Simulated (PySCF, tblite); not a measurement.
# F2GeH6O2Si2, a cluster model of a defect (Si site with back bonds O, O, [H]): infrared bands, NMR shifts and core binding energies

Wanted: the infrared bands, NMR shifts and core binding energies for `O[SiH](O)[Ge]([F])([F])[SiH3]`. It is drawn as: vacancy, direct bond.

Programs: tblite 0.8.0 and PySCF 2.14.0. All values are calculated, for the isolated system unless a continuum is named. Atoms count from 0, parts from 1.

### Step 1. Starting point

13 atoms, charge 0, multiplicity 1; geometry: distance geometry start.

### Step 2. Relaxing the cluster with GFN2-xTB

The job: settings as JSON, then the geometry in Å.

```
{"job": {"kind": "relax", "xc": "GFN2-xTB", "basis": "xTB"}, "charge": 0, "multiplicity": 1}
Si    -0.853622     0.248646     0.648317
O     -1.756027     1.061873    -0.635131
O      0.154122    -1.019339    -0.025355
Ge     0.447220     1.744898     1.772077
Si     1.923224     2.747832     0.278104
F     -0.549660     3.025692     2.518212
F      1.357161     0.924901     3.045208
H     -1.800977    -0.333478     1.560015
H     -2.245082     1.876223    -0.549440
H      0.095580    -1.985422     0.214201
H      2.152253     4.106132     0.681444
H      3.129313     2.047206     0.264508
H      1.360303     2.729184    -1.025306
```

Level: GFN2-xTB geometry optimisation, gas phase.

Run with:

```sh
OMP_NUM_THREADS=1 python cluster_run.py task.json out
```

This one command runs all jobs of the session in turn.

Log:

```text
step      E/eV     max force
  0    -713.79770    3.332
  1    -714.17590    1.786
  2    -714.44043    1.602
  3    -714.50761    1.128
  4    -714.66213    1.374
  5    -714.71220    1.102
  6    -714.79736    0.864
  7    -714.82391    0.491
  8    -714.84478    0.297
  9    -714.85317    0.273
 10    -714.86446    0.425
 11    -714.87487    0.388
 12    -714.88433    0.240
 13    -714.88968    0.179
 14    -714.89446    0.284
 15    -714.90181    0.365
 16    -714.90887    0.292
 17    -714.91362    0.158
 18    -714.91661    0.118
 19    -714.91906    0.205
 20    -714.92229    0.280
 21    -714.92731    0.283
 22    -714.93392    0.217
 23    -714.94151    0.261
 24    -714.95037    0.338
 25    -714.96157    0.468
 26    -714.97333    0.492
 27    -714.94645    1.551
 28    -714.98871    0.238
 29    -714.99477    0.207
 30    -715.01019    0.416
 31    -715.01495    0.335
 32    -715.02922    0.292
 33    -715.03982    0.404
 34    -715.05547    0.433
 35    -715.06671    0.307
 36    -715.07417    0.533
 37    -715.06924    0.646
 38    -715.08042    0.149
 39    -715.08274    0.205
 40    -715.09144    0.445
 41    -715.09617    0.302
 42    -715.10089    0.140
 43    -715.10232    0.104
 44    -715.10379    0.135
 45    -715.10572    0.204
 46    -715.10857    0.229
 47    -715.11135    0.166
 48    -715.11278    0.270
 49    -715.11418    0.094
 50    -715.11490    0.072
 51    -715.11616    0.100
 52    -715.11839    0.172
 53    -715.12207    0.228
 54    -715.12611    0.204
 55    -715.12969    0.177
 56    -715.13158    0.092
 57    -715.13268    0.087
 58    -715.13480    0.114
 59    -715.13799    0.130
 60    -715.14226    0.156
 61    -715.14545    0.216
 62    -715.14648    0.308
 63    -715.14902    0.064
 64    -715.14962    0.089
 65    -715.15045    0.121
 66    -715.15156    0.102
 67    -715.15387    0.091
 68    -715.15675    0.103
 69    -715.15862    0.109
 70    -715.16005    0.097
 71    -715.16081    0.080
 72    -715.16139    0.050
 73    -715.16184    0.050
 74    -715.16233    0.055
 75    -715.16294    0.066
 76    -715.16379    0.058
 77    -715.16466    0.066
 78    -715.16514    0.064
 79    -715.16550    0.040
 80    -715.16582    0.041
 81    -715.16621    0.046
 82    -715.16665    0.057
 83    -715.16708    0.056
 84    -715.16748    0.051
 85    -715.16792    0.051
 86    -715.16848    0.059
 87    -715.16916    0.065
 88    -715.16984    0.059
 89    -715.17036    0.050
 90    -715.17073    0.043
 91    -715.17099    0.047
 92    -715.17124    0.043
 93    -715.17156    0.050
 94    -715.17200    0.079
 95    -715.17267    0.096
 96    -715.17359    0.107
 97    -715.17454    0.109
 98    -715.17529    0.079
 99    -715.17585    0.075
100    -715.17636    0.090
101    -715.17689    0.086
102    -715.17757    0.079
103    -715.17834    0.077
104    -715.17900    0.058
105    -715.17934    0.037
106    -715.17953    0.043
107    -715.17965    0.031
108    -715.17980    0.023
109    -715.17985    0.022
110    -715.17992    0.025
111    -715.17996    0.022
112    -715.18000    0.021
113    -715.18004    0.018
114    -715.18008    0.012
115    -715.18014    0.017
116    -715.18020    0.023
117    -715.18026    0.027
118    -715.18031    0.023
119    -715.18035    0.016
120    -715.18038    0.019
121    -715.18041    0.019
122    -715.18046    0.032
123    -715.18052    0.038
124    -715.18058    0.030
125    -715.18065    0.027
126    -715.18070    0.021
127    -715.18076    0.025
128    -715.18084    0.034
129    -715.18093    0.029
130    -715.18102    0.019
131    -715.18108    0.021
132    -715.18114    0.024
133    -715.18122    0.031
134    -715.18130    0.030
135    -715.18137    0.019
136    -715.18141    0.015
137    -715.18145    0.018
138    -715.18149    0.026
139    -715.18153    0.021
140    -715.18155    0.016
141    -715.18157    0.013
142    -715.18158    0.011
143    -715.18160    0.015
144    -715.18161    0.011
145    -715.18162    0.008
146    -715.18163    0.006
```

Step by step:

| step | energy from step 0 (eV) | largest force (eV/Å) |
| --- | --- | --- |
| 0 | 0.0000 | 3.3325 |
| 6 | -0.9997 | 0.8642 |
| 12 | -1.0866 | 0.2403 |
| 18 | -1.1189 | 0.1174 |
| 24 | -1.1527 | 0.3379 |
| 30 | -1.2125 | 0.4157 |
| 36 | -1.2765 | 0.5336 |
| 42 | -1.3032 | 0.1392 |
| 48 | -1.3151 | 0.2692 |
| 54 | -1.3284 | 0.2047 |
| 60 | -1.3446 | 0.1567 |
| 66 | -1.3539 | 0.1015 |
| 72 | -1.3637 | 0.0497 |
| 78 | -1.3674 | 0.0644 |
| 84 | -1.3698 | 0.0516 |
| 90 | -1.3730 | 0.0435 |
| 96 | -1.3759 | 0.1070 |
| 102 | -1.3799 | 0.0787 |
| 108 | -1.3821 | 0.0238 |
| 114 | -1.3824 | 0.0126 |
| 120 | -1.3827 | 0.0188 |
| 126 | -1.3830 | 0.0215 |
| 132 | -1.3834 | 0.0244 |
| 138 | -1.3838 | 0.0256 |
| 144 | -1.3839 | 0.0103 |
| 146 | -1.3839 | 0.0062 |

Distances of close pairs at the start and the end, largest changes first:

| bond | before (Å) | after (Å) | change (Å) |
| --- | --- | --- | --- |
| Si0–O1 | 1.767 | 1.622 | -0.145 |
| Si0–O2 | 1.754 | 1.619 | -0.135 |
| Si0–Ge3 | 2.279 | 2.383 | +0.104 |
| Ge3–Si4 | 2.327 | 2.412 | +0.085 |
| Si4–H11 | 1.395 | 1.466 | +0.071 |
| Ge3–F5 | 1.786 | 1.853 | +0.067 |
| Ge3–F6 | 1.767 | 1.821 | +0.054 |
| Si4–H12 | 1.420 | 1.466 | +0.046 |

### Step 3. Infrared spectrum: GFN2-xTB

The job: settings as JSON, then the geometry in Å.

```
{"job": {"kind": "ir", "xc": "GFN2-xTB", "basis": "xTB"}, "charge": 0, "multiplicity": 1}
Si    -1.241704    -1.412516     0.160127
O     -2.530096    -0.902462    -0.683110
O     -0.423021    -2.438846    -0.787290
Ge     0.279032     0.401597     0.434255
Si     2.195933     1.690192    -0.260927
F     -1.026187     1.717320     0.436971
F      0.540511     0.373239     2.236232
H     -1.679712    -2.036877     1.406792
H     -2.955417    -0.083989    -0.437948
H     -0.896509    -3.111808    -1.271365
H      2.297624     2.910221     0.536621
H      3.395082     0.864811    -0.091194
H      2.044465     2.029117    -1.679164
```

Level: GFN2-xTB harmonic vibrations, gas phase.

Log:

```text
mode    cm-1     km/mol
  1      27.9      0.68
  2      32.2      2.68
  3      46.3      2.04
  4      64.4      1.33
  5     105.1      2.16
  6     128.2     20.62
  7     148.2      7.54
  8     166.4      8.59
  9     173.2     22.62
 10     250.5     13.38
 11     267.2     13.86
 12     331.3    144.30
 13     355.1     90.81
 14     370.3      0.11
 15     383.5    122.45
 16     407.0    150.45
 17     430.6     34.67
 18     447.5     23.50
 19     631.0    668.06
 20     673.4     97.71
 21     736.2    551.81
 22     756.5    185.74
 23     763.5    151.01
 24     800.1    147.65
 25     824.7    191.19
 26     881.5    341.23
 27     942.0    236.16
 28    2236.5     88.55
 29    2244.2    237.94
 30    2244.7    497.93
 31    2285.4    253.88
 32    3635.1     10.25
 33    3656.4     57.39
```

The strongest bands and the atoms that carry them:

| cm⁻¹ | km/mol | atoms |
| --- | --- | --- |
| 631 | 668.1 | H7 78 % |
| 736 | 551.8 | H10 31 %, H11 29 %, H12 25 % |
| 882 | 341.2 | O1 35 %, Si0 30 %, O2 16 %, H9 15 % |
| 2244 | 237.9 | H7 65 %, H11 27 % |
| 2245 | 497.9 | H11 40 %, H7 29 %, H12 27 % |
| 2285 | 253.9 | H10 95 % |

### Step 4. Nuclear shieldings: PBE0/pcSseg-1

The job, as its differences from that of step 3:

```diff
@@ -1,2 +1,2 @@
-{"job": {"kind": "ir", "xc": "GFN2-xTB", "basis": "xTB"}, "charge": 0, "multiplicity": 1}
+{"job": {"kind": "nmr", "xc": "PBE0", "basis": "pcSseg-1"}, "charge": 0, "multiplicity": 1}
 Si    -1.241704    -1.412516     0.160127
```

With the program's defaults for keys left out, this is: GIAO PBE0/pcSseg-1 NMR shielding, non-relativistic, gas phase.

Log:

```text
coarse grid: 56032 points
cycle   1  E = -3008.4349429161  dE = -1.339e-01  |g| = 1.549e+00  |ddm| = 3.392e+00
cycle   2  E = -3007.7105697511  dE =  7.244e-01  |g| = 2.575e+00  |ddm| = 2.565e+00
cycle   3  E = -3008.7548281923  dE = -1.044e+00  |g| = 2.800e-01  |ddm| = 1.818e+00
cycle   4  E = -3008.7650199336  dE = -1.019e-02  |g| = 1.285e-01  |ddm| = 2.222e-01
cycle   5  E = -3008.7674056755  dE = -2.386e-03  |g| = 2.967e-02  |ddm| = 9.472e-02
cycle   6  E = -3008.7675334853  dE = -1.278e-04  |g| = 6.621e-03  |ddm| = 2.052e-02
cycle   7  E = -3008.7675383297  dE = -4.844e-06  |g| = 1.737e-03  |ddm| = 5.930e-03
final grid: 114752 points
cycle   8  E = -3008.7675672086  dE =  5.440e-07  |g| = 2.792e-03  |ddm| = 3.073e-03
cycle   9  E = -3008.7675648861  dE =  2.323e-06  |g| = 4.828e-03  |ddm| = 4.125e-03
cycle  10  E = -3008.7675684023  dE = -3.516e-06  |g| = 2.145e-04  |ddm| = 2.517e-03
cycle  11  E = -3008.7675684097  dE = -7.356e-09  |g| = 3.370e-05  |ddm| = 2.125e-04
cycle  12  E = -3008.7675684098  dE = -1.428e-10  |g| = 7.746e-06  |ddm| = 3.199e-05
converged SCF energy = -3008.7675684098

GIAO shielding tensors (ppm)
atom      isotropic    diamagn.    paramagn.     s11        s22        s33       span
  0 Si     363.549     877.704    -514.155    357.782    359.422    373.444     15.662
  1 O      278.032     389.193    -111.161    246.376    288.486    299.232     52.856
  2 O      285.416     387.080    -101.664    248.028    290.845    317.376     69.348
  3 Ge    1193.547    2762.275   -1568.728   1066.698   1124.483   1389.459    322.760
  4 Si     440.018     879.137    -439.119    414.128    439.648    466.277     52.149
  5 F      311.392     480.543    -169.151    157.655    322.640    453.882    296.226
  6 F      305.595     479.945    -174.350    146.398    307.735    462.651    316.253
  7 H       25.877      27.341      -1.464     22.793     23.432     31.406      8.614
  8 H       29.002      31.817      -2.815     20.259     25.468     41.279     21.019
  9 H       29.480      28.330       1.150     21.308     24.136     42.997     21.689
 10 H       27.528      27.684      -0.156     23.814     25.585     33.184      9.370
 11 H       27.808      27.827      -0.019     24.136     25.723     33.564      9.428
 12 H       27.810      28.112      -0.302     24.090     25.870     33.470      9.381
```

It took 67 s on 1 thread of AMD EPYC, shared host; peak memory 0.79 GiB.

Shifts follow as δ = σ(reference) − σ, with reference shieldings (ppm) from runs at the same level and on the same kind of geometry: $^{1}$H TMS 31.72, $^{29}$Si TMS 349.2, $^{19}$F CFCl3 170.9, $^{17}$O H2O 336.1, $^{73}$Ge GeMe4 1331. The references are single molecules in the gas phase, so shifts against H2O, NH3, PH3, H3PO4 or CFCl3 are not on the usual liquid scales and can be off by tens of ppm.

| atoms | environment | σ (ppm) | δ (ppm) |
| --- | --- | --- | --- |
| H7 | hydrogen on a silicon bonded to Ge, 2 O | 25.88 | 5.84 |
| H10 | hydrogen on a silicon bonded to Ge | 27.53 | 4.19 |
| H11 | hydrogen on a silicon bonded to Ge | 27.81 | 3.91 |
| H12 | hydrogen on a silicon bonded to Ge | 27.81 | 3.91 |
| H8 | hydrogen on an oxygen bonded to Si | 29.00 | 2.71 |
| H9 | hydrogen on an oxygen bonded to Si | 29.48 | 2.24 |
| Si0 | silicon bonded to Ge, 2 O, H | 363.5 | -14.4 |
| Si4 | silicon bonded to Ge, 3 H | 440.0 | -90.9 |
| O1 | oxygen bonded to Si, H | 278.0 | 58.0 |
| O2 | oxygen bonded to Si, H | 285.4 | 50.7 |
| Ge3 | germanium bonded to 2 F, 2 Si | 1194 | 137 |
| F6 | fluorine bonded to Ge | 305.6 | -134.6 |
| F5 | fluorine bonded to Ge | 311.4 | -140.4 |

Charges from the same density, by scheme (e):

| atoms | Mulliken | IAO | Hirshfeld | ESP fit |
| --- | --- | --- | --- | --- |
| Si0 | 1.08 | 1.16 | 0.42 | 0.84 |
| O1 | -0.55 | -0.79 | -0.30 | -0.69 |
| O2 | -0.55 | -0.79 | -0.31 | -0.79 |
| Ge3 | 0.37 | 0.83 | 0.38 | 0.50 |
| Si4 | 0.42 | 0.35 | 0.26 | 0.26 |
| F5 | -0.53 | -0.56 | -0.30 | -0.40 |
| F6 | -0.52 | -0.54 | -0.29 | -0.38 |

Mayer bond orders: Si0–O1 1.04, Si0–O2 1.08, Si0–Ge3 0.73, Ge3–Si4 0.83, Ge3–F5 0.71, Ge3–F6 0.74.

(Part 1 of 2 ends here.)
